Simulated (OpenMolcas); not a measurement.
# Sm³⁺ among point charges: CASSCF levels and susceptibility

How does a field of 12 point charges split the states of Sm³⁺, and what χT follows?

Program: OpenMolcas 26.06. Level of theory: state-averaged CASSCF, spin-orbit coupling by RASSI with atomic mean-field integrals. These are calculated values, not measurements, unless marked.

**1. What is computed**

| Quantity | Value |
| --- | --- |
| Species | Sm³⁺ (samarium, Z = 62, 59 electrons) |
| Basis | ANO-RCC-VTZP [8s7p5d3f2g1h], 104 functions |
| Scalar Hamiltonian | DKH2, point nucleus |
| Inactive shells | 1s 2s 2p 3s 3p 3d 4s 4p 4d 5s 5p |
| Active space | 5 electrons in 7 orbitals (4f) |
| Some configurations of this space | 4f5 |
| Orbitals | optimised for the highest spin of each parity, averaged over all roots |

The outer shells:

4f5
```
4f [↑ ][↑ ][↑ ][↑ ][↑ ][  ][  ]
```

The ion sits among 12 point charges of -2 e arranged as a cuboctahedron (Oh), 2.7 Å from the ion.

Each step is its own input file, run in one work folder so that later steps find the files of earlier ones. Labels, J, g values, rates, χT and fits are worked out afterwards by a script from the matrices that RASSI stores. The input lists half of the charges; inversion (Group=XYZ) makes the rest.

**2. GATEWAY and SEWARD: basis and integrals**

The input, a.inp:

```
&GATEWAY
Coord
1

Sm 0.0 0.0 0.0
Basis=ANO-RCC-VTZP
Group=XYZ
NoMove
AngMom=0.0 0.0 0.0
AMFI
XField
6 Angstrom 0
1.909188 1.909188 0.000000 -2.000000
1.909188 -1.909188 0.000000 -2.000000
0.000000 1.909188 1.909188 -2.000000
0.000000 1.909188 -1.909188 -2.000000
1.909188 0.000000 1.909188 -2.000000
1.909188 0.000000 -1.909188 -2.000000
&SEWARD
```

Started as:

```bash
$ OMP_NUM_THREADS=1 MOLCAS_MEM=2252 MOLCAS_PROJECT=a pymolcas a.inp > a.log
```

What it wrote:

```text
Basis set label: SM.ANO-RCC...8S7P5D3F2G1H.

      Electronic valence basis set:
      ------------------
      Associated Effective Charge  62.000000 au
      Associated Actual Charge     62.000000 au
      Nuclear Model: Point charge

      Shell  nPrim  nBasis  Cartesian Spherical Contaminant
         s      25       8        X
         p      22       7        X
         d      15       5                 X
         f      11       3                 X
         g       4       2                 X
         h       2       1                 X
                  Relativistic Douglas-Kroll-Hess integrals:
                    - DKH order of Hamiltonian: 2
                    - DKH order of Properties : 0
                  Atomic mean-field integrals
```

**3. CASSCF: sextets of odd parity, 21 roots**

The input, a.inp:

```
&RASSCF
FileOrb=start.orb
Symmetry=2
Spin=6
nActEl=5 0 0
Inactive=15 12
Ras2=0 7
CIRoot=21 21 1
SDav=21
CIMx=300
Iter=120 100
PrWF=0.3
OrbListing=Nothing
MaxOrb=0
LevShft=1.5
>>> COPY $Project.JobIph JOB001
```

start.orb holds the contracted functions of the basis, ordered by shell, or the orbitals of the step before.

What it wrote (excerpt; [...] marks lines left out):

```text
[...]
      Number of active orbitals                  7
[...]
      Spin quantum number                      2.5
[...]
      Active orbitals                            0   7
[...]
      Number of CSFs                            21
      Number of root(s) required                21
[...]
      Convergence after 11 iterations
[...]
      Natural orbitals and occupation numbers for root  1
      sym 2:   0.939038   0.699630   0.939038   1.000000   0.699630   0.361332   0.361332
      Natural orbitals and occupation numbers for root  2
      sym 2:   0.698091   0.698091   0.939924   0.361984   0.361984   0.939924   1.000000
      Natural orbitals and occupation numbers for root  3
      sym 2:   1.000000   0.696404   0.362707   0.940889   0.362707   0.696404   0.940889
::    RASSCF root number  1 Total energy: -10431.21757226
::    RASSCF root number  2 Total energy: -10431.21757226
::    RASSCF root number  3 Total energy: -10431.21757226
[...]
::    RASSCF root number 18 Total energy: -10431.18635844
::    RASSCF root number 19 Total energy: -10431.07403319
::    RASSCF root number 20 Total energy: -10431.07403319
::    RASSCF root number 21 Total energy: -10431.07403319
```

**4. Reference wave functions, quartets of odd parity, 162 roots**

The input, a.inp:

```
&RASSCF
FileOrb=start.orb
Symmetry=2
Spin=4
nActEl=5 0 0
Inactive=15 12
Ras2=0 7
CIRoot=162 162 1
SDav=224
CIMx=300
Iter=120 100
PrWF=0.3
OrbListing=Nothing
MaxOrb=0
CIOnly
>>> COPY $Project.JobIph JOB002
```

What it wrote (excerpt; [...] marks lines left out):

```text
[...]
      Number of active orbitals                  7
[...]
      Spin quantum number                      1.5
[...]
      Active orbitals                            0   7
[...]
      Number of CSFs                           224
      Number of root(s) required               162
[...]
      Natural orbitals and occupation numbers for root  1
      sym 2:   0.891839   0.532881   0.749331   0.883947   0.667831   0.635997   0.638174
      Natural orbitals and occupation numbers for root  2
      sym 2:   0.647839   0.532881   0.913078   0.640324   0.636754   0.821381   0.807742
      Natural orbitals and occupation numbers for root  3
      sym 2:   0.552535   0.551024   0.628574   0.816483   1.006509   0.816372   0.628502
::    RASSCF root number  1 Total energy: -10431.11532319
::    RASSCF root number  2 Total energy: -10431.11532319
::    RASSCF root number  3 Total energy: -10431.11530119
[...]
::    RASSCF root number 27 Total energy: -10431.11334717
::    RASSCF root number 28 Total energy: -10431.11328372
::    RASSCF root number 29 Total energy: -10431.11328372
::    RASSCF root number 30 Total energy: -10431.11328372
```

CIOnly: the orbitals of an earlier block are kept, and only the CI is solved.

**5. Reference wave functions, doublets of odd parity, 162 roots**

The input, a.inp:

```
&RASSCF
FileOrb=start.orb
Symmetry=2
Spin=2
nActEl=5 0 0
Inactive=15 12
Ras2=0 7
CIRoot=162 162 1
SDav=490
CIMx=300
Iter=120 100
PrWF=0.3
OrbListing=Nothing
MaxOrb=0
CIOnly
>>> COPY $Project.JobIph JOB003
```

What it wrote (excerpt; [...] marks lines left out):

```text
[...]
      Number of active orbitals                  7
[...]
      Spin quantum number                      0.5
[...]
      Active orbitals                            0   7
[...]
      Number of CSFs                           490
      Number of root(s) required               162
[...]
      Natural orbitals and occupation numbers for root  1
      sym 2:   0.973830   0.706100   0.569088   0.836819   0.569762   0.506210   0.838192
      Natural orbitals and occupation numbers for root  2
      sym 2:   0.526489   0.706100   0.930114   0.787641   0.525906   0.594919   0.928832
      Natural orbitals and occupation numbers for root  3
      sym 2:   0.585338   0.670577   0.585359   1.093741   0.785664   0.493602   0.785719
::    RASSCF root number  1 Total energy: -10431.06422458
::    RASSCF root number  2 Total energy: -10431.06422458
::    RASSCF root number  3 Total energy: -10431.06419501
[...]
::    RASSCF root number 27 Total energy: -10431.05669487
::    RASSCF root number 28 Total energy: -10431.05668631
::    RASSCF root number 29 Total energy: -10431.05668631
::    RASSCF root number 30 Total energy: -10431.05653866
```

CIOnly: the orbitals of an earlier block are kept, and only the CI is solved.

**6. RASSI: spin-orbit coupling between the states**

The input, a.inp:

```
&RASSI
NrOfJobIphs=3 21 108 35
1 2 3 4 5 6 7 8 9 10 11 12 13 14 15 16 17 18 19 20 21
1 2 3 4 5 6 7 8 9 10 11 12 13 14 15 16 17 18 19 20 21 22 23 24 25 26 27
28 29 30 31 32 33 34 35 36 37 38 39 40 41 42 43 44 45 46 47 48 49 50 51
52 53 54 55 56 57 58 59 60 61 62 63 64 65 66 67 68 69 70 71 72 73 74 75
76 77 78 79 80 81 82 83 84 85 86 87 88 89 90 91 92 93 94 95 96 97 98 99
100 101 102 103 104 105 106 107 108
1 2 3 4 5 6 7 8 9 10 11 12 13 14 15 16 17 18 19 20 21 22 23 24 25 26 27
28 29 30 31 32 33 34 35
IphNames
JOB001
JOB002
JOB003
EJob
SpinOrbit
DIPRint=1.0
SOCoupling=1000.0
Subsets=2
Property=9
'ANGMOM' 1 'ANGMOM' 2 'ANGMOM' 3 'MLTPL  1' 1 'MLTPL  1' 2 'MLTPL  1' 3
'AMFI' 1 'AMFI' 2 'AMFI' 3
SOProperty=3
'ANGMOM' 1 'ANGMOM' 2 'ANGMOM' 3
```

What it wrote (excerpt; [...] marks lines left out):

```text
SPIN-FREE ENERGIES:
  (Shifted by EMIN (a.u.) =     -10431.2175722620)
 SF State       Relative EMIN(au)   Rel lowest level(eV)    D:o, cm**(-1)      L_eff
     1             0.0000000000        0.0000000000              0.0000         5.0
     2             0.0000000000        0.0000000000              0.0000         5.0
     3             0.0000000000        0.0000000000              0.0000         5.0
     4             0.0005306208        0.0144389281            116.4578         5.0
     5             0.0005306208        0.0144389281            116.4578         5.0
     6             0.0005306208        0.0144389281            116.4578         5.0
     7             0.0006120300        0.0166541850            134.3251         5.0
     8             0.0006120300        0.0166541850            134.3251         5.0
     9             0.0007661706        0.0208485649            168.1550         5.0
    10             0.0007661706        0.0208485649            168.1550         5.0
[...]
Eigenvalues of complex Hamiltonian:
   -----------------------------------
  (Shifted by EMIN (a.u.) =     -10431.2175722620)
 SO State       Relative EMIN(au)   Rel lowest level(eV)    D:o, cm**(-1)     J-value
     1            -0.0202970648        0.0000000000              0.0000         2.5
     2            -0.0202970648        0.0000000011              0.0000         1.4
     3            -0.0202970648        0.0000000000              0.0000         2.5
     4            -0.0202970648        0.0000000011              0.0000         1.4
     5            -0.0200881670        0.0056843994             45.8478         2.0
     6            -0.0200881670        0.0056843994             45.8478         2.0
     7            -0.0153700027        0.1340721920           1081.3652         3.1
     8            -0.0153700027        0.1340721920           1081.3652         3.1
     9            -0.0153700026        0.1340721923           1081.3652         2.5
    10            -0.0153700026        0.1340721923           1081.3652         2.5
    11            -0.0152793773        0.1365382330           1101.2551         2.8
[...]
```

Time for these steps: 9.3 min (1 thread of AMD EPYC, shared host).

Spin-free states, with their symmetry labels:

| state | degeneracy | E (cm-1) | free-ion L (%) |
| --- | --- | --- | --- |
| 6T1 | 3 | 0 | H (100) |
| 6T2 | 3 | 116 | H (100) |
| 6E | 2 | 134 | H (100) |
| 6T1 | 3 | 168 | H (100) |
| 6T1 | 3 | 6812 | F (100) |
| 6A2 | 1 | 6842 | F (100) |
| 6T2 | 3 | 6851 | F (100) |
| 4E | 2 | 22441 | I (100) |
| 4T2 | 3 | 22446 | I (99) |
| 4A2 | 1 | 22462 | I (99) |
| 4T2 | 3 | 22509 | I (89) |
| 4T1 | 3 | 22535 | I (89) |
| 4A1 | 1 | 22576 | I (99) |
| 4T1 | 3 | 22750 | F (84) |
| 4T2 | 3 | 22754 | F (83) |
| 4T1 | 3 | 22788 | M (88) |
| 4T2 | 3 | 22792 | M (85) |
| 4A2 | 1 | 22813 | F (82) |
| 4A1 | 1 | 22875 | M (99) |
| 4T1 | 3 | 22889 | M (100) |
| 4E | 2 | 22897 | M (100) |
| 4T1 | 3 | 22941 | M (94) |
| 4T2 | 3 | 22943 | M (92) |
| 4A2 | 1 | 22961 | M (82) |

With spin-orbit coupling:

| E (cm-1) | Degeneracy | Label | 2S+1 | J | abs mJ (%) | g |
| --- | --- | --- | --- | --- | --- | --- |
| 0.0 | 4 | Γ8 | 6 | 2.50 | 1/2 (50) |  |
| 45.8 | 2 | Γ7 | 6 | 2.50 | 3/2 (83) | 0.58 0.58 0.58 |
| 1081 | 4 | Γ8 | 6 | 3.50 | 3/2 (37) |  |
| 1101 | 2 | Γ7 | 6 | 3.50 | 5/2 (75) | 2.58 2.58 2.58 |
| 1133 | 2 | Γ6 | 6 | 3.50 | 1/2 (58) | 1.89 1.89 1.89 |
| 2375 | 4 | Γ8 | 6 | 4.50 | 5/2 (40) |  |
| 2394 | 4 | Γ8 | 6 | 4.50 | 7/2 (41) |  |
| 2428 | 2 | Γ6 | 6 | 4.50 | 1/2 (58) | 3.88 3.88 3.88 |
| 3812 | 2 | Γ7 | 6 | 5.50 | 3/2 (46) | 4.41 4.41 4.41 |
| 3833 | 4 | Γ8 | 6 | 5.50 | 5/2 (33) |  |
| 3835 | 2 | Γ6 | 6 | 5.50 | 7/2 (73) | 4.44 4.44 4.44 |
| 3860 | 4 | Γ8 | 6 | 5.50 | 9/2 (27) |  |
| 5355 | 2 | Γ7 | 6 | 6.50 | 5/2 (37) | 6.23 6.23 6.23 |
| 5366 | 4 | Γ8 | 6 | 6.50 | 1/2 (37) |  |
| 5395 | 4 | Γ8 | 6 | 6.50 | 7/2 (28) |  |
| 5401 | 2 | Γ7 | 6 | 6.50 | 11/2 (44) | 5.34 5.34 5.34 |
| 5401 | 2 | Γ6 | 6 | 6.50 | 9/2 (69) | 6.43 6.43 6.43 |
| 6939 | 2 | Γ6 | 6 | 7.50 | 1/2 (52) | 6.64 6.64 6.64 |
| 6950 | 4 | Γ8 | 6 | 7.50 | 3/2 (32) |  |
| 6974 | 2 | Γ7 | 6 | 7.50 | 13/2 (40) | 7.51 7.51 7.51 |
| 7028 | 4 | Γ8 | 6 | 7.50 | 7/2 (39) |  |
| 7044 | 4 | Γ8 | 6 | 7.50 | 9/2 (39) |  |
| 8162 | 2 | Γ6 | 6 | 0.51 | 1/2 (100) | 0.65 0.65 0.65 |
| 8455 | 4 | Γ8 | 6 | 1.50 | 1/2 (50) |  |

The table of states holds 24 of 66 computed; the rest, higher up, is left out. Principal g values are given for doublets only; a zero marks a field direction without first-order Zeeman splitting.

Powder χT (cm³ K/mol): 0.05 at 2 K, 0.06 at 5 K, 0.07 at 10 K, 0.08 at 20 K, 0.12 at 50 K, 0.16 at 100 K, 0.19 at 150 K, 0.23 at 200 K, 0.27 at 250 K, 0.31 at 300 K.

Stevens parameters of the J = 5/2 multiplet, 46 cm⁻¹ wide (cm⁻¹): B40 = -1.273e-01, B44 = -6.374e-01.

Orbitals of the lowest block (energies include the constant potential of the surroundings):

| shell | space | energy (hartree) | mean occupation | ⟨r²⟩ (bohr²) |
| --- | --- | --- | --- | --- |
| 1s | inactive | -1724.0331 | 2.000 | 0.000671 |
| 2s | inactive | -283.1670 | 2.000 | 0.0110 |
| 2p | inactive | -252.5065 | 6.000 | 0.00886 |
| 3s | inactive | -61.1135 | 2.000 | 0.0737 |
| 3p | inactive | -51.2642 | 6.000 | 0.0737 |
| 3d | inactive | -37.6809 | 10.000 | 0.0625 |
| 4s | inactive | -10.1216 | 2.000 | 0.378 |
| 4p | inactive | -6.7670 | 6.000 | 0.425 |
| 4d | inactive | -1.8842 | 10.000 | 0.520 |
| 4f | RAS2 |  | 5.000 | 0.947 |
| 5s | inactive | 1.7062 | 2.000 | 2.21 |
| 5p | inactive | 2.6445 | 6.000 | 2.88 |

**7. What came out**

| quantity | value |
| --- | --- |
| method | CASSCF |
| spin-free ground state | 6T1, 3-fold in its orbital part |
| first state of the same spin within the active space | 6T2 at 116 cm⁻¹ |
| lowest level | 4-fold Γ8 |
| next level | 45.8 cm⁻¹ |
| χT at 300 K | 0.31 cm³ K/mol |
| effective moment at 300 K | 1.56 μB |

The spin-free ground state (6T1) comes to 100 % from free-ion H terms and keeps the highest spin of the shell. The quartets, doublets rest on orbitals optimised for another spin in at least one step, which raises them against the optimised states. Not all states of the active space went into the spin-orbit step. High states of lower spin are left out of the spin-orbit mixing, and CASSCF puts spin-flip levels too high. This is an electrostatic model: the charges have no orbitals.
